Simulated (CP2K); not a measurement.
# PM6 run of C2H6GaO (SMILES [CH2][Ga]([CH3])[OH])

What is the vertical electron affinity of C2H6GaO at PM6? 

Program for the calculation: CP2K 2026.2.

3 further runs of the same task are left out: 1 that didn't finish, 2 set aside as unsound or not needed.

## Step 1: The structure to begin with

The species is C2H6GaO (10 atoms), meant as a doublet with charge 0. SMILES: `[CH2][Ga]([CH3])[OH]`. Geometry: a GFN2-xTB relaxation, a rough one for these elements and not checked as a minimum. This is one conformer, not always the lowest.

Bond lengths: C1–Ga2 1.991 Å, Ga2–C3 2.023 Å, Ga2–O4 1.729 Å, C1–H5 1.085 Å, C1–H6 1.081 Å, C3–H7 1.090 Å, C3–H8 1.091 Å, C3–H9 1.091 Å, O4–H10 0.952 Å. Some angles: C1–Ga2–C3 131.5°, C1–Ga2–O4 117.9°, C3–Ga2–O4 110.6°, Ga2–C1–H5 122.2°, Ga2–C1–H6 123.7°, Ga2–C3–H7 112.2°, Ga2–C3–H8 108.4°, Ga2–C3–H9 109.7°, Ga2–O4–H10 142.7°, H5–C1–H6 114.1°.

## Step 2: Energy and gradient at PM6

Contents of molecule.inp:

```
&GLOBAL
  PROJECT_NAME molecule
  RUN_TYPE ENERGY_FORCE
  PRINT_LEVEL MEDIUM
&END GLOBAL
&FORCE_EVAL
  METHOD Quickstep
  &DFT
    MULTIPLICITY 2
    SPIN_POLARIZED T
    # Quickstep
    &QS
      METHOD PM6
      EPS_DEFAULT 1.0E-10
      &SE
        &COULOMB
          CUTOFF [angstrom] 50
          RC_RANGE [angstrom] 0
        &END COULOMB
        &EXCHANGE
          CUTOFF [angstrom] 50
          RC_RANGE [angstrom] 0
        &END EXCHANGE
      &END SE
    &END QS
    &POISSON
      PERIODIC NONE
      POISSON_SOLVER ANALYTIC
    &END POISSON
    # SCF settings
    &SCF
      SCF_GUESS ATOMIC
      EPS_SCF 1.0E-06
      MAX_SCF 150
      ADDED_MOS 4
      &DIAGONALIZATION
        ALGORITHM STANDARD
      &END DIAGONALIZATION
      &MIXING
        METHOD DIRECT_P_MIXING
        ALPHA 0.4
      &END MIXING
    &END SCF
    &PRINT
      &MOMENTS
        PERIODIC F
        REFERENCE COM
        MAX_MOMENT 1
      &END MOMENTS
      &MO ON
        ENERGIES T
        OCCUPATION_NUMBERS T
        NDIGITS 6
        &EACH
          QS_SCF 0
        &END EACH
        ADD_LAST NUMERIC
      &END MO
      &HIRSHFELD OFF
      &END HIRSHFELD
    &END PRINT
  &END DFT
  &SUBSYS
    &CELL
      ABC 14.2 14.1 14
      PERIODIC NONE
    &END CELL
    &COORD
      SCALED T
      C    0.41603275   0.59377092   0.45651000
      Ga   0.52796373   0.51336525   0.48447571
      C    0.55244965   0.41638085   0.58803500
      O    0.62504754   0.52442979   0.41081000
      H    0.41474472   0.64367943   0.39750429
      H    0.35153275   0.59155674   0.49750429
      H    0.48758345   0.39177518   0.62149214
      H    0.58946232   0.35632057   0.55629071
      H    0.59774049   0.44707801   0.64290786
      H    0.64846725   0.55840284   0.35709214
    &END COORD
  &END SUBSYS
  # extra output
  &PRINT
    &FORCES ON
    &END FORCES
  &END PRINT
&END FORCE_EVAL
```

Run with:

```
$ OMP_NUM_THREADS=1 cp2k.psmp -i molecule.inp > molecule.out 2>&1
```

The log of the run:

```text
CP2K| version string:                                       CP2K version 2026.2
[...]
 GLOBAL| Method name                                                        CP2K
[...]
 GLOBAL| Run type                                                   ENERGY_FORCE
[...]
                             - Atoms:                                         10
[...]
                             - Spherical basis functions:                     22
[...]
 Number of electrons:                                                         12
[...]
     1 P_Mix/Diag. 0.40E+00    0.0     0.35921871       -18.8064799650 -1.88E+01
[...]
    17 DIIS/Diag.  0.64E-07    0.0     0.00000017       -24.8637737408 -4.32E-12
  *** SCF run converged in    17 steps ***
  Core-core repulsion energy [eV]:                           1189.90785664757641
  Core Hamiltonian energy [eV]:                             -1110.58170901542076
  Two-electron integral energy [eV]:                        -1511.80767803376625
  Electronic energy [eV]:                                   -1866.48554803230400
  Total energy [eV]:                                         -676.57769138472747
  Atomic reference energy [eV]:                               675.99459932543641
  Heat of formation [kcal/mol]:                               -13.44642338904121
[...]
 SE_DIPOLE| Moment [Debye]          1.15627322      -0.47818510      -0.20173373
 SE_DIPOLE| Derivative [a.u.]       0.00000000       0.00000000       0.00000000
 ENERGY| Total FORCE_EVAL ( QS ) energy [hartree]            -24.863773740846376
 FORCES| Atomic forces [hartree/bohr]
 FORCES|   Atom     x               y               z               |f|
 FORCES|      1  1.88262573E-02 -1.04224528E-02  1.85843164E-04   2.15195266E-02
 FORCES|      2 -5.19418610E-02  1.26160703E-03  3.18218641E-02   6.09276589E-02
 FORCES|      3 -3.81535954E-03  1.98813431E-02 -2.24424735E-02   3.02239869E-02
 FORCES|      4  3.65374678E-02  5.85524917E-03 -2.88458197E-02   4.69185657E-02
 FORCES|      5  3.60681445E-03 -5.87399072E-03  5.08712654E-03   8.56689756E-03
 FORCES|      6  8.05596697E-03 -3.67565080E-03 -1.54375566E-04   8.85623196E-03
 FORCES|      7 -2.45773180E-03  4.39329183E-04 -6.18054289E-04   2.57205110E-03
 FORCES|      8  1.57753226E-03 -3.67824551E-03 -3.49344125E-04   4.01747923E-03
 FORCES|      9  1.81795265E-03  1.69159468E-03  1.98788702E-03   3.18090227E-03
 FORCES|     10 -1.22070391E-02 -5.47878331E-03  1.33273463E-02   1.88851007E-02
 FORCES| Sum    -6.38378239E-16 -2.28983499E-16 -9.36750677E-17
 FORCES| Total atomic force                                       6.84642416E-16
[...]
```

It took 0.24 s on 1 thread of Arm Neoverse V2, shared host.

## Step 3: The singlet anion, same level

Contents of calc.inp:

```
&GLOBAL
    PROJECT calc
    RUN_TYPE ENERGY_FORCE
    PRINT_LEVEL MEDIUM
&END GLOBAL

&FORCE_EVAL
    METHOD QS
    &DFT
        CHARGE -1
        MULTIPLICITY 1
        &QS
            METHOD PM6
            EPS_DEFAULT 1.0E-10
            &SE
                &COULOMB
                    CUTOFF [angstrom] 50
                    RC_RANGE [angstrom] 0
                &END COULOMB
                &EXCHANGE
                    CUTOFF [angstrom] 50
                    RC_RANGE [angstrom] 0
                &END EXCHANGE
            &END SE
        &END QS
        &POISSON
            PERIODIC NONE
            POISSON_SOLVER ANALYTIC
        &END POISSON
        &SCF
            SCF_GUESS ATOMIC
            EPS_SCF 1.0E-06
            MAX_SCF 80
            ADDED_MOS 8
            &DIAGONALIZATION
                ALGORITHM STANDARD
            &END DIAGONALIZATION
            &MIXING
                METHOD DIRECT_P_MIXING
                ALPHA 0.4
            &END MIXING
        &END SCF
        &PRINT
            &MOMENTS
                PERIODIC F
                REFERENCE COM
                MAX_MOMENT 1
            &END MOMENTS
            &MO ON
                ENERGIES T
                OCCUPATION_NUMBERS T
                NDIGITS 6
                &EACH
                    QS_SCF 0
                &END EACH
                ADD_LAST NUMERIC
            &END MO
            &HIRSHFELD OFF
            &END HIRSHFELD
        &END PRINT
    &END DFT
    &SUBSYS
        &CELL
            ABC [angstrom] 14.2 14.1 14
            PERIODIC NONE
        &END CELL
        &COORD
            SCALED T
            C    0.41603275   0.59377092   0.45651000
            Ga   0.52796373   0.51336525   0.48447571
            C    0.55244965   0.41638085   0.58803500
            O    0.62504754   0.52442979   0.41081000
            H    0.41474472   0.64367943   0.39750429
            H    0.35153275   0.59155674   0.49750429
            H    0.48758345   0.39177518   0.62149214
            H    0.58946232   0.35632057   0.55629071
            H    0.59774049   0.44707801   0.64290786
            H    0.64846725   0.55840284   0.35709214
        &END COORD
    &END SUBSYS
    &PRINT
        &FORCES ON
        &END FORCES
    &END PRINT
&END FORCE_EVAL
```

Run with:

```
$ OMP_NUM_THREADS=1 cp2k.psmp -i calc.inp -o calc.out
```

The log of the run:

```text
CP2K| version string:                                       CP2K version 2026.2
[...]
 GLOBAL| Method name                                                        CP2K
[...]
 GLOBAL| Run type                                                   ENERGY_FORCE
[...]
                             - Atoms:                                         10
[...]
                             - Spherical basis functions:                     22
[...]
 Number of electrons:                                                         24
[...]
     1 P_Mix/Diag. 0.40E+00    0.0     0.72743184       -18.9836628574 -1.90E+01
[...]
    15 DIIS/Diag.  0.24E-06    0.0     0.00000088       -24.8906085588 -9.09E-11
  *** SCF run converged in    15 steps ***
  Core-core repulsion energy [eV]:                           1189.90785664757641
  Core Hamiltonian energy [eV]:                             -1141.07216585835044
  Two-electron integral energy [eV]:                        -1452.28718941430475
  Electronic energy [eV]:                                   -1867.21576056550293
  Total energy [eV]:                                         -677.30790391792641
  Atomic reference energy [eV]:                               675.99459932543641
  Heat of formation [kcal/mol]:                               -30.28552577248514
[...]
 SE_DIPOLE| Moment [Debye]         -2.57498708       2.05157505      -0.94747787
 SE_DIPOLE| Derivative [a.u.]       0.00000000       0.00000000       0.00000000
 ENERGY| Total FORCE_EVAL ( QS ) energy [hartree]            -24.890608558843013
 FORCES| Atomic forces [hartree/bohr]
 FORCES|   Atom     x               y               z               |f|
 FORCES|      1  4.24892508E-02 -2.80998350E-02  7.72363480E-03   5.15227299E-02
 FORCES|      2 -1.22572681E-01  3.89547093E-02  2.86231919E-02   1.31760460E-01
 FORCES|      3  5.07428728E-03  7.85703567E-03 -1.21122553E-02   1.53032065E-02
 FORCES|      4  7.03761741E-02  8.08390814E-03 -5.21347477E-02   8.79555989E-02
 FORCES|      5  6.83172519E-03 -1.36529928E-02  1.19585902E-02   1.93928997E-02
 FORCES|      6  1.79374707E-02 -5.47935613E-03 -3.92921106E-03   1.91628521E-02
 FORCES|      7 -1.09052531E-03  2.52560922E-03 -2.94414467E-03   4.02938397E-03
 FORCES|      8 -3.32699758E-04 -1.56778345E-03  6.35682695E-04   1.72415967E-03
 FORCES|      9 -4.07103751E-04  1.03371665E-03  5.82824923E-05   1.11251986E-03
 FORCES|     10 -1.83058980E-02 -9.65501163E-03  2.21209766E-02   3.02929490E-02
 FORCES| Sum    -3.05311332E-16  4.71844785E-16 -1.17961196E-16
 FORCES| Total atomic force                                       5.74253737E-16
[...]
```

It took 0.22 s on 1 thread of Arm Neoverse V2, shared host.

## Step 4: Results

At PM6:

| quantity | value |
| --- | --- |
| doublet C2H6GaO: total energy | -24.86377 Eh |
| doublet C2H6GaO: dipole moment | 1.27 D |
| doublet C2H6GaO: HOMO energy (highest over α and β) | -10.14 eV |
| doublet C2H6GaO: LUMO energy (lowest over α and β) | -0.32 eV |
| doublet C2H6GaO: heat of formation at this unrelaxed shape | -13.4 kcal/mol |
| doublet C2H6GaO: largest force on an atom | 3.133 eV/Å |
| singlet anion: total energy | -24.89061 Eh |
| singlet anion: HOMO energy | -1.55 eV |
| singlet anion: LUMO energy | 6.47 eV |
| singlet anion: HOMO–LUMO gap | 8.03 eV |
| singlet anion: heat of formation at this unrelaxed shape | -30.3 kcal/mol |
| singlet anion: largest force on an atom | 6.775 eV/Å |
| vertical electron affinity (to the singlet anion) | 0.730 eV |

At fixed nuclei the extra electron is bound by 0.73 eV (16.8 kcal/mol). The largest force (doublet C2H6GaO) is 3.13 eV/Å: the shape isn't a stationary point for this species at this level. A minimal valence basis can't be trusted even for the sign of an electron affinity.
